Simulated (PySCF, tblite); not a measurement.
# C₅H₈GeO₂: geometry, infrared bands and NMR shifts

Aim: predict the infrared bands and NMR shifts of C₅H₈GeO₂ (`O=[C](O)[GeH]1[CH2]C=C[CH2]1`).

Computed with tblite 0.8.0 and PySCF 2.14.0, with density-fitted response routines of our own, on a single molecule in the gas phase. Atoms are numbered from 0 throughout.

## Step 1: The molecule as given

16 atoms, charge 0, multiplicity 1; geometry from: force field or distance geometry start.

Bonds of the start (Å): O0–C1 1.27, C1–O2 1.39, C1–Ge3 1.91, Ge3–C4 1.91, C4–C5 1.49, C5–C6 1.34, C6–C7 1.50, C7–Ge3 1.93, O2–H8 1.01, Ge3–H9 1.56, C4–H10 1.11, C4–H11 1.12, C5–H12 1.08, C6–H13 1.08, C7–H14 1.11, C7–H15 1.11.

## Step 2: Relaxing the molecule with GFN2-xTB

Job settings and geometry (Å):

```
{"job": {"kind": "relax", "xc": "GFN2-xTB", "basis": "xTB"}, "charge": 0, "multiplicity": 1}
O      2.769800    -1.872300    -0.309500
C      2.024100    -0.851600    -0.171900
O      2.605300     0.401200    -0.014800
Ge     0.122000    -1.044100    -0.145800
C     -0.714300     0.171100    -1.360800
C     -1.468400     1.131300    -0.500000
C     -1.428200     0.967700     0.829100
C     -0.635200    -0.170800     1.403800
H      3.606700     0.522900    -0.027800
H     -0.370200    -2.513200    -0.304000
H      0.052100     0.708800    -1.963100
H     -1.418200    -0.373800    -2.032900
H     -2.033900     1.948700    -0.927200
H     -1.961700     1.641200     1.486400
H     -1.314500    -0.862900     1.947400
H      0.156900     0.204700     2.079700
```

Run with:

```console
OMP_NUM_THREADS=1 python probes_run.py task.json out
```

One launch serves the whole session: the jobs run in the order shown.

Standard output:

```text
step      E/eV     max force
  0    -674.12137    5.817
  1    -674.37722    5.796
  2    -674.57115    1.200
  3    -674.61040    0.727
  4    -674.71378    1.195
  5    -674.75905    0.854
  6    -674.78861    0.368
  7    -674.79651    0.244
  8    -674.80140    0.201
  9    -674.80412    0.163
 10    -674.80689    0.201
 11    -674.80862    0.142
 12    -674.80985    0.084
 13    -674.81064    0.059
 14    -674.81115    0.062
 15    -674.81142    0.055
 16    -674.81157    0.033
 17    -674.81164    0.021
 18    -674.81170    0.030
 19    -674.81176    0.031
 20    -674.81179    0.020
 21    -674.81181    0.008
```

Step by step:

```csv
step,energy from step 0 (eV),largest force (eV/Å)
0,0.0000,5.8173
1,-0.2559,5.7959
2,-0.4498,1.2001
3,-0.4890,0.7273
4,-0.5924,1.1949
5,-0.6377,0.8544
6,-0.6672,0.3684
7,-0.6751,0.2441
8,-0.6800,0.2007
9,-0.6828,0.1630
10,-0.6855,0.2007
11,-0.6873,0.1423
12,-0.6885,0.0838
13,-0.6893,0.0595
14,-0.6898,0.0621
15,-0.6901,0.0550
16,-0.6902,0.0326
17,-0.6903,0.0206
18,-0.6903,0.0296
19,-0.6904,0.0307
20,-0.6904,0.0195
21,-0.6904,0.0081
```

Distances of close pairs at the start and the end, largest changes first:

```csv
bond,before (Å),after (Å),change (Å)
C1–Ge3,1.912,1.997,+0.085
Ge3–C4,1.911,1.995,+0.084
O0–C1,1.272,1.198,-0.074
Ge3–C7,1.933,1.995,+0.061
C1–O2,1.390,1.332,-0.058
Ge3–H9,1.557,1.514,-0.043
O2–H8,1.009,0.974,-0.035
C4–H11,1.115,1.091,-0.025
```

The end geometry stands in the next job.

## Step 3: Harmonic vibrations with GFN2-xTB

Job settings and geometry (Å):

```
{"job": {"kind": "ir", "xc": "GFN2-xTB", "basis": "xTB"}, "charge": 0, "multiplicity": 1}
O      2.926975    -1.851882    -0.314346
C      2.147256    -0.952658    -0.178114
O      2.508144     0.320177    -0.025352
Ge     0.154112    -1.063777    -0.137960
C     -0.734857     0.203322    -1.396347
C     -1.473090     1.137126    -0.485308
C     -1.436857     0.973960     0.825647
C     -0.657926    -0.150585     1.438442
H      3.475705     0.428853    -0.037688
H     -0.235958    -2.517071    -0.309007
H     -0.027553     0.758429    -2.014505
H     -1.428879    -0.294868    -2.074696
H     -2.029045     1.943478    -0.942569
H     -1.961305     1.640150     1.496111
H     -1.319189    -0.804902     2.008162
H      0.084869     0.239192     2.136120
```

Standard output:

```text
mode    cm-1     km/mol
  1      28.2      2.54
  2      33.3      1.30
  3      92.2      0.32
  4     110.5      0.07
  5     239.9      4.53
  6     312.4     15.54
  7     342.8      0.00
  8     366.3     23.21
  9     456.8     15.03
 10     523.9     12.06
 11     556.7     93.44
 12     600.6     33.14
 13     622.9     47.70
 14     639.4     74.84
 15     678.0    108.22
 16     692.7    153.40
 17     756.9      4.12
 18     766.2     31.72
 19     793.4     43.53
 20     903.7      0.02
 21     963.6      1.68
 22    1007.7     12.70
 23    1077.6      0.28
 24    1093.6     35.31
 25    1101.2    204.36
 26    1124.4      7.38
 27    1191.1     51.39
 28    1191.5      0.56
 29    1218.0      0.87
 30    1314.5      9.19
 31    1429.5      4.71
 32    1435.4      6.73
 33    1715.7     28.49
 34    1772.0    428.01
 35    1916.8    484.48
 36    2946.9     57.56
 37    2947.8      4.69
 38    2967.3      0.73
 39    2969.5     48.26
 40    3055.5     20.85
 41    3070.8     96.64
 42    3362.1     11.34
```

Which atoms move in the most intense modes:

```csv
cm⁻¹,km/mol,atoms
557,93.4,H9 77 %
639,74.8,"O0 21 %, C1 21 %, H8 16 %, O2 12 %"
678,108.2,"H9 23 %, H12 18 %, H13 18 %"
693,153.4,"H8 65 %, C1 18 %, O2 13 %"
1101,204.4,"O2 46 %, C1 26 %, H8 16 %"
1772,428.0,"C1 58 %, O0 37 %"
1917,484.5,H9 96 %
3071,96.6,"H13 46 %, H12 46 %"
```

## Step 4: NMR shieldings: PBE0/pcSseg-1

The job, as its differences from that of step 3:

```diff
@@ -1,2 +1,2 @@
-{"job": {"kind": "ir", "xc": "GFN2-xTB", "basis": "xTB"}, "charge": 0, "multiplicity": 1}
+{"job": {"kind": "nmr", "xc": "PBE0", "basis": "pcSseg-1"}, "charge": 0, "multiplicity": 1}
 O      2.926975    -1.851882    -0.314346
```

With the program's defaults for keys left out, this is: GIAO PBE0/pcSseg-1 NMR shielding, non-relativistic, gas phase.

Standard output:

```text
coarse grid: 63456 points
cycle   1  E = -2421.6696560456  dE =  5.780e-01  |g| = 1.259e+00  |ddm| = 3.826e+00
cycle   2  E = -2421.2823980115  dE =  3.873e-01  |g| = 1.886e+00  |ddm| = 1.759e+00
cycle   3  E = -2421.8505791048  dE = -5.682e-01  |g| = 4.272e-01  |ddm| = 1.299e+00
cycle   4  E = -2421.8813598236  dE = -3.078e-02  |g| = 1.209e-01  |ddm| = 2.923e-01
cycle   5  E = -2421.8836811398  dE = -2.321e-03  |g| = 3.365e-02  |ddm| = 8.497e-02
cycle   6  E = -2421.8838835236  dE = -2.024e-04  |g| = 7.623e-03  |ddm| = 2.351e-02
cycle   7  E = -2421.8838922511  dE = -8.728e-06  |g| = 1.662e-03  |ddm| = 6.173e-03
final grid: 134472 points
cycle   8  E = -2421.8839081140  dE =  6.504e-07  |g| = 2.650e-03  |ddm| = 3.820e-03
cycle   9  E = -2421.8839048299  dE =  3.284e-06  |g| = 5.053e-03  |ddm| = 4.736e-03
cycle  10  E = -2421.8839093542  dE = -4.524e-06  |g| = 5.996e-04  |ddm| = 3.006e-03
cycle  11  E = -2421.8839094203  dE = -6.611e-08  |g| = 6.182e-05  |ddm| = 4.561e-04
cycle  12  E = -2421.8839094210  dE = -6.680e-10  |g| = 1.016e-05  |ddm| = 6.058e-05
converged SCF energy = -2421.8839094210

GIAO shielding tensors (ppm)
atom      isotropic    diamagn.    paramagn.     s11        s22        s33       span
  0 O     -168.706     400.599    -569.304   -486.120   -243.467    223.470    709.591
  1 C        3.974     252.974    -249.000   -102.546     39.210     75.258    177.805
  2 O      107.753     392.858    -285.105    -58.782    142.327    239.715    298.497
  3 Ge    1413.567    2752.844   -1339.277   1365.577   1429.464   1445.660     80.083
  4 C      163.175     251.391     -88.216    149.123    156.517    183.887     34.764
  5 C       48.798     254.891    -206.093    -57.575     64.864    139.105    196.680
  6 C       48.798     254.893    -206.094    -57.576     64.875    139.097    196.673
  7 C      163.186     251.383     -88.197    149.163    156.545    183.850     34.687
  8 H       25.255      29.158      -3.903     18.222     22.944     34.598     16.376
  9 H       26.885      28.319      -1.434     20.349     21.437     38.867     18.518
 10 H       29.533      30.535      -1.003     24.652     27.450     36.496     11.844
 11 H       29.660      29.620       0.040     24.376     27.171     37.433     13.057
 12 H       25.510      29.995      -4.485     22.879     26.419     27.233      4.354
 13 H       25.510      29.997      -4.487     22.879     26.418     27.232      4.353
 14 H       29.663      29.621       0.041     24.378     27.170     37.440     13.062
 15 H       29.533      30.533      -1.000     24.650     27.454     36.494     11.844
```

Run time: 67 s. Hardware: 1 thread of Arm Neoverse N1, shared host; peak memory 0.83 GiB.

Shifts follow as δ = σ(reference) − σ, with reference shieldings (ppm) from runs at the same level and on the same kind of geometry: 1H TMS 31.72, 13C TMS 186.9, 17O H2O 336.1, 73Ge GeMe4 1331. The references are single molecules in the gas phase, so shifts against H2O, NH3, PH3, H3PO4 or CFCl3 are not on the usual liquid scales and can be off by tens of ppm. Atoms listed in one row are averaged.

```csv
atoms,environment,σ (ppm),δ (ppm)
C1,carbonyl carbon,4.0,183.0
"C5, C6",alkene CH,48.8,138.1
"C4, C7",allylic sp3 CH2 bonded to Ge,163.2,23.7
H8,hydrogen on an acid hydroxyl oxygen,25.25,6.46
"H12, H13",hydrogen on an alkene CH,25.51,6.21
H9,"hydrogen on a germanium bonded to 3 C, in a 5-membered ring",26.88,4.83
"H10, H15",hydrogen on an allylic sp3 CH2 bonded to Ge,29.53,2.18
"H11, H14",hydrogen on an allylic sp3 CH2 bonded to Ge,29.66,2.06
O0,carbonyl oxygen,-168.7,504.8
O2,acid hydroxyl oxygen,107.8,228.3
Ge3,"germanium bonded to 3 C, H, in a 5-membered ring",1414,-83
```

The run also stored atomic charges by several schemes (e):

```csv
atoms,Mulliken,IAO,Hirshfeld,ESP fit
O0,-0.39,-0.44,-0.27,-0.51
C1,0.18,0.32,0.12,0.57
O2,-0.36,-0.47,-0.17,-0.55
Ge3,0.72,0.71,0.37,0.11
"C4, C7",-0.46,-0.51,-0.15,-0.02
"C5, C6",-0.14,-0.15,-0.06,-0.19
```

Mayer bond orders: O0–C1 1.92, C1–O2 1.10, C1–Ge3 0.74, Ge3–C4 0.94, C4–C5 1.01, C5–C6 1.91, C6–C7 1.01, C7–Ge3 0.94.

Ring of atoms Ge3, C4, C5, C6, C7: NICS(0) -2.8, NICS(1) -3.2, NICS(1)zz -2.7 ppm (means of both faces).

## Step 5: Results

| quantity | value |
| --- | --- |
| strongest single infrared mode (GFN2-xTB) | 1917 cm⁻¹, 484 km/mol |
| zero-point energy (GFN2-xTB) | 72.0 kcal/mol |
| 13C shifts against TMS (PBE0/pcSseg-1, means over atoms taken as alike) | 183.0, 138.1, 23.7 ppm |
| 1H shifts against TMS (PBE0/pcSseg-1, means over atoms taken as alike) | 6.46, 6.21, 4.83, 2.18, 2.06 ppm |
| 17O shifts against H2O (PBE0/pcSseg-1) | 504.8, 228.3 ppm |
| 73Ge shifts against GeMe4 (PBE0/pcSseg-1) | -83 ppm |

The optimisation took 21 steps and gained 0.690 eV; among the close pairs (by a distance rule), C1–Ge3 changed most, from 1.912 to 1.997 Å. No mode is imaginary among the 42: a minimum at this level. The strongest single mode, at 1917 cm⁻¹, moves mainly H9. Unscaled tight-binding wavenumbers are off by several per cent, some by more. Its intensities can rank the bands wrongly. At PBE0/pcSseg-1: The widest tensor belongs to O0: span 710 ppm, with a paramagnetic part of -569 ppm. Spin-orbit coupling is left out, which matters for shieldings and couplings at and beside the heavy atoms.
